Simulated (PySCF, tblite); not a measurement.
**C₅H₈BNO: geometry, infrared bands and NMR shifts**

Wanted: the infrared bands and NMR shifts of C₅H₈BNO (`CC#CCC#[N+][BH2-]O`), by calculation.

Computed with tblite 0.8.0 and PySCF 2.14.0, with density-fitted response routines of our own, on a single molecule in the gas phase. Atoms are numbered from 0 throughout.

## (1) The starting structure

16 atoms, charge 0, multiplicity 1; geometry from: force field or distance geometry start.

Bonds of the start (Å): C0–C1 1.49, C1–C2 1.20, C2–C3 1.48, C3–C4 1.47, C4–N5 1.16, N5–B6 1.50, B6–O7 1.46, C0–H8 1.12, C0–H9 1.11, C0–H10 1.10, C3–H11 1.11, C3–H12 1.10, B6–H13 1.19, B6–H14 1.20, O7–H15 0.97.

## (2) Optimising the geometry with GFN2-xTB

The job: settings as JSON, then the geometry in Å.

```
{"job": {"kind": "relax", "xc": "GFN2-xTB", "basis": "xTB"}, "charge": 0, "multiplicity": 1}
C      3.663200     0.515100     0.011700
C      2.392200    -0.243700     0.148700
C      1.381200    -0.878600     0.260500
C      0.103400    -1.614300     0.368200
C     -1.059000    -0.723800     0.276100
N     -1.965900    -0.000100     0.179600
B     -3.115100     0.958800     0.065800
O     -3.736400     0.705000    -1.226600
H      4.141300     0.541400     1.022900
H      3.471100     1.540700    -0.355400
H      4.274700    -0.013900    -0.740800
H      0.138300    -2.157700     1.330300
H      0.051400    -2.310600    -0.486800
H     -2.746700     2.083600     0.128800
H     -3.837200     0.703100     0.984500
H     -3.164000     0.903900    -1.978900
```

Command:

```
OMP_NUM_THREADS=1 python probes_run.py task.json out
```

The driver reads the jobs from task.json and runs them one after another.

Output:

```text
step      E/eV     max force
  0    -623.81129    2.082
  1    -623.83884    4.212
  2    -623.96247    0.968
  3    -623.98400    2.318
  4    -624.00648    1.305
  5    -624.02391    0.374
  6    -624.03631    0.349
  7    -624.04947    0.476
  8    -624.05478    0.249
  9    -624.05837    0.180
 10    -624.06170    0.248
 11    -624.06450    0.291
 12    -624.06632    0.172
 13    -624.06760    0.098
 14    -624.06875    0.149
 15    -624.07008    0.171
 16    -624.07130    0.127
 17    -624.07215    0.077
 18    -624.07277    0.072
 19    -624.07342    0.109
 20    -624.07434    0.125
 21    -624.07539    0.102
 22    -624.07623    0.062
 23    -624.07675    0.057
 24    -624.07714    0.056
 25    -624.07760    0.063
 26    -624.07807    0.092
 27    -624.07857    0.061
 28    -624.07900    0.063
 29    -624.07929    0.060
 30    -624.07976    0.055
 31    -624.08032    0.084
 32    -624.08094    0.090
 33    -624.08151    0.072
 34    -624.08199    0.064
 35    -624.08236    0.063
 36    -624.08268    0.048
 37    -624.08299    0.048
 38    -624.08330    0.065
 39    -624.08367    0.088
 40    -624.08410    0.098
 41    -624.08456    0.071
 42    -624.08489    0.046
 43    -624.08506    0.043
 44    -624.08519    0.041
 45    -624.08531    0.051
 46    -624.08546    0.032
 47    -624.08561    0.025
 48    -624.08569    0.030
 49    -624.08574    0.019
 50    -624.08579    0.018
 51    -624.08586    0.029
 52    -624.08593    0.039
 53    -624.08599    0.032
 54    -624.08605    0.024
 55    -624.08613    0.026
 56    -624.08623    0.038
 57    -624.08635    0.044
 58    -624.08645    0.032
 59    -624.08654    0.031
 60    -624.08668    0.045
 61    -624.08695    0.071
 62    -624.08737    0.090
 63    -624.08779    0.067
 64    -624.08805    0.040
 65    -624.08819    0.050
 66    -624.08832    0.058
 67    -624.08844    0.044
 68    -624.08852    0.018
 69    -624.08856    0.013
 70    -624.08858    0.015
 71    -624.08860    0.016
 72    -624.08862    0.008
```

Step by step: (not every step is listed)

| step | energy from step 0 (eV) | largest force (eV/Å) |
| --- | --- | --- |
| 0 | 0.0000 | 2.0824 |
| 1 | -0.0276 | 4.2123 |
| 2 | -0.1512 | 0.9682 |
| 3 | -0.1727 | 2.3185 |
| 4 | -0.1952 | 1.3046 |
| 5 | -0.2126 | 0.3735 |
| 6 | -0.2250 | 0.3490 |
| 7 | -0.2382 | 0.4763 |
| 8 | -0.2435 | 0.2494 |
| 13 | -0.2563 | 0.0982 |
| 18 | -0.2615 | 0.0716 |
| 23 | -0.2655 | 0.0572 |
| 28 | -0.2677 | 0.0630 |
| 33 | -0.2702 | 0.0716 |
| 38 | -0.2720 | 0.0653 |
| 43 | -0.2738 | 0.0432 |
| 48 | -0.2744 | 0.0301 |
| 53 | -0.2747 | 0.0317 |
| 58 | -0.2752 | 0.0320 |
| 63 | -0.2765 | 0.0668 |
| 67 | -0.2772 | 0.0438 |
| 68 | -0.2772 | 0.0184 |
| 69 | -0.2773 | 0.0132 |
| 70 | -0.2773 | 0.0152 |
| 71 | -0.2773 | 0.0159 |
| 72 | -0.2773 | 0.0084 |

Distances of close pairs at the start and the end, largest changes first:

| bond | before (Å) | after (Å) | change (Å) |
| --- | --- | --- | --- |
| N5–B6 | 1.501 | 1.582 | +0.081 |
| C0–C1 | 1.487 | 1.444 | -0.043 |
| C0–H8 | 1.119 | 1.089 | -0.030 |
| C3–C4 | 1.467 | 1.438 | -0.029 |
| B6–O7 | 1.456 | 1.429 | -0.027 |
| C2–C3 | 1.478 | 1.458 | -0.021 |
| C0–H9 | 1.106 | 1.089 | -0.017 |
| C4–N5 | 1.164 | 1.147 | -0.017 |

The final coordinates are the input of the step that follows.

## (3) Infrared spectrum with GFN2-xTB

The job: settings as JSON, then the geometry in Å.

```
{"job": {"kind": "ir", "xc": "GFN2-xTB", "basis": "xTB"}, "charge": 0, "multiplicity": 1}
C      3.643245     0.461960     0.004509
C      2.388588    -0.242825     0.122163
C      1.358164    -0.846594     0.215995
C      0.082805    -1.542970     0.332679
C     -0.991049    -0.587742     0.380551
N     -1.816171     0.208513     0.421613
B     -3.162816     0.950967     0.049079
O     -3.511029     0.420730    -1.231504
H      4.144573     0.495182     0.971013
H      3.459878     1.480417    -0.335465
H      4.287940    -0.042203    -0.714388
H      0.066470    -2.153885     1.242212
H     -0.072222    -2.196076    -0.534035
H     -2.864663     2.107372     0.104622
H     -3.896428     0.570469     0.904247
H     -3.124884     0.925629    -1.944702
```

Output:

```text
mode    cm-1     km/mol
  1      10.4      2.81
  2      15.6      0.10
  3      50.2      6.21
  4      75.0      2.53
  5     113.2     15.30
  6     211.4     10.05
  7     231.0      0.99
  8     297.6      2.22
  9     299.3      0.43
 10     312.8      2.52
 11     374.1     27.93
 12     390.4    110.97
 13     465.9     33.40
 14     523.2     12.93
 15     779.6      2.89
 16     798.8     56.24
 17     876.9      4.79
 18     902.1    152.85
 19     952.5      8.12
 20     991.3      3.48
 21    1022.5      4.48
 22    1024.3     12.89
 23    1054.0    263.92
 24    1104.5     68.23
 25    1107.7     28.27
 26    1183.2     74.72
 27    1188.3     16.79
 28    1264.3     33.16
 29    1374.2     14.21
 30    1388.3      7.87
 31    1447.4      7.15
 32    1448.1      7.36
 33    2359.7     29.00
 34    2398.4    219.94
 35    2420.0     18.06
 36    2465.3    199.79
 37    2922.8      1.41
 38    2936.2      4.94
 39    3011.5     17.20
 40    3012.5     16.57
 41    3017.8     18.40
 42    3660.2      2.02
```

The strongest bands and the atoms that carry them (share of the mass-weighted mode):

| cm⁻¹ | km/mol | atoms |
| --- | --- | --- |
| 390 | 111.0 | H15 77 %, N5 10 % |
| 799 | 56.2 | H14 27 %, B6 20 %, H13 18 %, H15 16 % |
| 902 | 152.8 | B6 30 %, O7 27 %, H13 20 % |
| 1054 | 263.9 | H13 38 %, H14 33 % |
| 1104 | 68.2 | H15 42 %, H12 14 %, H11 14 % |
| 1183 | 74.7 | H13 47 %, H14 39 %, B6 13 % |
| 2398 | 219.9 | H13 89 % |
| 2465 | 199.8 | H14 92 % |

## (4) Nuclear shieldings: PBE0/pcSseg-1

Same as in step 3 but for these lines:

```diff
@@ -1,2 +1,2 @@
-{"job": {"kind": "ir", "xc": "GFN2-xTB", "basis": "xTB"}, "charge": 0, "multiplicity": 1}
+{"job": {"kind": "nmr", "xc": "PBE0", "basis": "pcSseg-1"}, "charge": 0, "multiplicity": 1}
 C      3.643245     0.461960     0.004509
```

With the program's defaults for keys left out, this is: GIAO PBE0/pcSseg-1 NMR shielding, non-relativistic, gas phase.

Output:

```text
coarse grid: 13624 points
cycle   1  E = -349.4327657900  dE =  1.199e+00  |g| = 8.437e-01  |ddm| = 3.964e+00
cycle   2  E = -348.8313904819  dE =  6.014e-01  |g| = 1.834e+00  |ddm| = 2.539e+00
cycle   3  E = -349.5821315288  dE = -7.507e-01  |g| = 1.958e-01  |ddm| = 2.016e+00
cycle   4  E = -349.5878590048  dE = -5.727e-03  |g| = 1.427e-01  |ddm| = 3.029e-01
cycle   5  E = -349.5916357923  dE = -3.777e-03  |g| = 6.577e-02  |ddm| = 1.334e-01
cycle   6  E = -349.5925952918  dE = -9.595e-04  |g| = 8.950e-03  |ddm| = 5.225e-02
cycle   7  E = -349.5926135644  dE = -1.827e-05  |g| = 2.990e-03  |ddm| = 1.048e-02
cycle   8  E = -349.5926148965  dE = -1.332e-06  |g| = 1.759e-03  |ddm| = 3.131e-03
final grid: 132424 points
cycle   9  E = -349.6477506492  dE = -3.776e-05  |g| = 8.007e-03  |ddm| = 4.439e-02
cycle  10  E = -349.6477380819  dE =  1.257e-05  |g| = 1.123e-02  |ddm| = 1.493e-02
cycle  11  E = -349.6477642142  dE = -2.613e-05  |g| = 2.945e-03  |ddm| = 8.438e-03
cycle  12  E = -349.6477660484  dE = -1.834e-06  |g| = 4.970e-04  |ddm| = 1.912e-03
cycle  13  E = -349.6477660902  dE = -4.178e-08  |g| = 1.964e-04  |ddm| = 4.558e-04
cycle  14  E = -349.6477660964  dE = -6.264e-09  |g| = 1.060e-04  |ddm| = 1.803e-04
cycle  15  E = -349.6477660989  dE = -2.522e-09  |g| = 1.912e-05  |ddm| = 8.600e-05
cycle  16  E = -349.6477660990  dE = -7.731e-11  |g| = 4.362e-06  |ddm| = 1.622e-05
converged SCF energy = -349.6477660990

GIAO shielding tensors (ppm)
atom      isotropic    diamagn.    paramagn.     s11        s22        s33       span
  0 C      182.528     253.833     -71.305    174.678    174.956    197.949     23.271
  1 C       95.805     265.974    -170.169      7.892     10.607    268.915    261.023
  2 C      117.259     264.875    -147.616     37.332     37.760    276.684    239.352
  3 C      176.127     252.486     -76.359    164.462    175.704    188.215     23.754
  4 C       60.878     271.012    -210.133    -28.232    -22.725    233.592    261.825
  5 N       13.626     337.517    -323.890   -145.738   -137.270    323.887    469.626
  6 B      112.829     190.441     -77.613     98.426    113.399    126.661     28.235
  7 O      287.736     387.253     -99.517    250.592    270.777    341.839     91.247
  8 H       29.636      27.246       2.390     24.529     27.742     36.638     12.109
  9 H       29.587      31.716      -2.129     24.404     28.077     36.281     11.877
 10 H       29.647      26.700       2.948     24.526     27.698     36.718     12.191
 11 H       28.057      27.268       0.790     22.668     27.019     34.485     11.817
 12 H       28.005      28.430      -0.425     22.928     27.063     34.024     11.096
 13 H       28.848      32.081      -3.233     25.504     29.445     31.594      6.090
 14 H       28.628      29.696      -1.069     25.120     29.165     31.599      6.478
 15 H       30.809      32.482      -1.672     24.149     27.117     41.162     17.012
```

Wall time 46 s (1 thread of Arm Neoverse N1, shared host); peak memory 0.78 GiB.

Shifts follow as δ = σ(reference) − σ, with reference shieldings (ppm) from runs at the same level and on the same kind of geometry: ¹H TMS 31.72, ¹³C TMS 186.9, ¹⁵N NH3 267.7, ¹⁷O H2O 336.1, ¹¹B BF3·OEt2 100.1. The references are single molecules in the gas phase, so shifts against H2O, NH3, PH3, H3PO4 or CFCl3 are not on the usual liquid scales and can be off by tens of ppm. Atoms listed in one row are averaged.

| atoms | environment | σ (ppm) | δ (ppm) | δ scaled to CDCl3 |
| --- | --- | --- | --- | --- |
| C4 | nitrilium-type carbon | 60.9 | 126.0 | 121.1 |
| C1 | alkyne carbon | 95.8 | 91.1 | 87.0 |
| C2 | alkyne carbon | 117.3 | 69.7 | 66.1 |
| C3 | sp3 CH2 α to a nitrile | 176.1 | 10.8 | 8.6 |
| C0 | propargylic methyl carbon | 182.5 | 4.4 | 2.4 |
| H11, H12 | hydrogen on an sp3 CH2 α to a nitrile | 28.03 | 3.69 | 3.58 |
| H13, H14 | hydrogen on a boron bonded to N, O | 28.74 | 2.98 | – |
| H8, H9, H10 | hydrogen on a propargylic methyl carbon | 29.62 | 2.09 | 2.08 |
| H15 | hydrogen on an oxygen bonded to B | 30.81 | 0.91 | – |
| N5 | donor nitrogen of a Lewis adduct | 13.6 | 254.1 | – |
| B6 | boron bonded to N, O, 2 H | 112.8 | -12.8 | – |
| O7 | oxygen bonded to B, H | 287.7 | 48.3 | – |

The scaled column applies a straight-line fit of computed shieldings to shifts measured in CDCl3 (root-mean-square error 0.16 ppm for H, 1.9 ppm for C).

Charges from the same density, by scheme (e):

| atoms | Mulliken | IAO | Hirshfeld | ESP fit |
| --- | --- | --- | --- | --- |
| C0 | -0.19 | -0.44 | -0.09 | -0.52 |
| C1 | -0.17 | 0.00 | -0.03 | 0.08 |
| C2 | -0.14 | -0.09 | -0.07 | -0.16 |
| C3 | -0.13 | -0.30 | -0.01 | -0.30 |
| C4 | 0.28 | 0.24 | 0.18 | 0.41 |
| N5 | -0.31 | 0.00 | -0.01 | -0.21 |
| B6 | 0.27 | -0.03 | 0.01 | 0.36 |
| O7 | -0.50 | -0.62 | -0.32 | -0.71 |

Mayer bond orders: C0–C1 1.23, C1–C2 2.57, C2–C3 1.11, C3–C4 1.04, C4–N5 2.67, N5–B6 0.56, B6–O7 1.03.

## (5) Outcome

| quantity | value |
| --- | --- |
| strongest single infrared mode (GFN2-xTB) | 1054 cm⁻¹, 264 km/mol |
| zero-point energy (GFN2-xTB) | 73.6 kcal/mol |
| ¹³C shifts against TMS (PBE0/pcSseg-1) | 126.0, 91.1, 69.7, 10.8, 4.4 ppm |
| ¹H shifts against TMS (PBE0/pcSseg-1, means over atoms taken as alike) | 3.69, 2.98, 2.09, 0.91 ppm |
| ¹⁵N shifts against NH3 (PBE0/pcSseg-1) | 254.1 ppm |
| ¹¹B shifts against BF3·OEt2 (PBE0/pcSseg-1) | -12.8 ppm |
| ¹⁷O shifts against H2O (PBE0/pcSseg-1) | 48.3 ppm |

In words: The optimisation took 72 steps and gained 0.277 eV; among the close pairs (by a distance rule), N5–B6 changed most, from 1.501 to 1.582 Å. All 42 modes are real, so the xTB geometry is a minimum. The strongest single mode, at 1054 cm⁻¹, moves mainly H13 and H14. Unscaled tight-binding wavenumbers are off by several per cent, some by more. Its intensities can rank the bands wrongly. At PBE0/pcSseg-1: Shielding is most anisotropic at N5 (span 470 ppm, paramagnetic term -324 ppm).
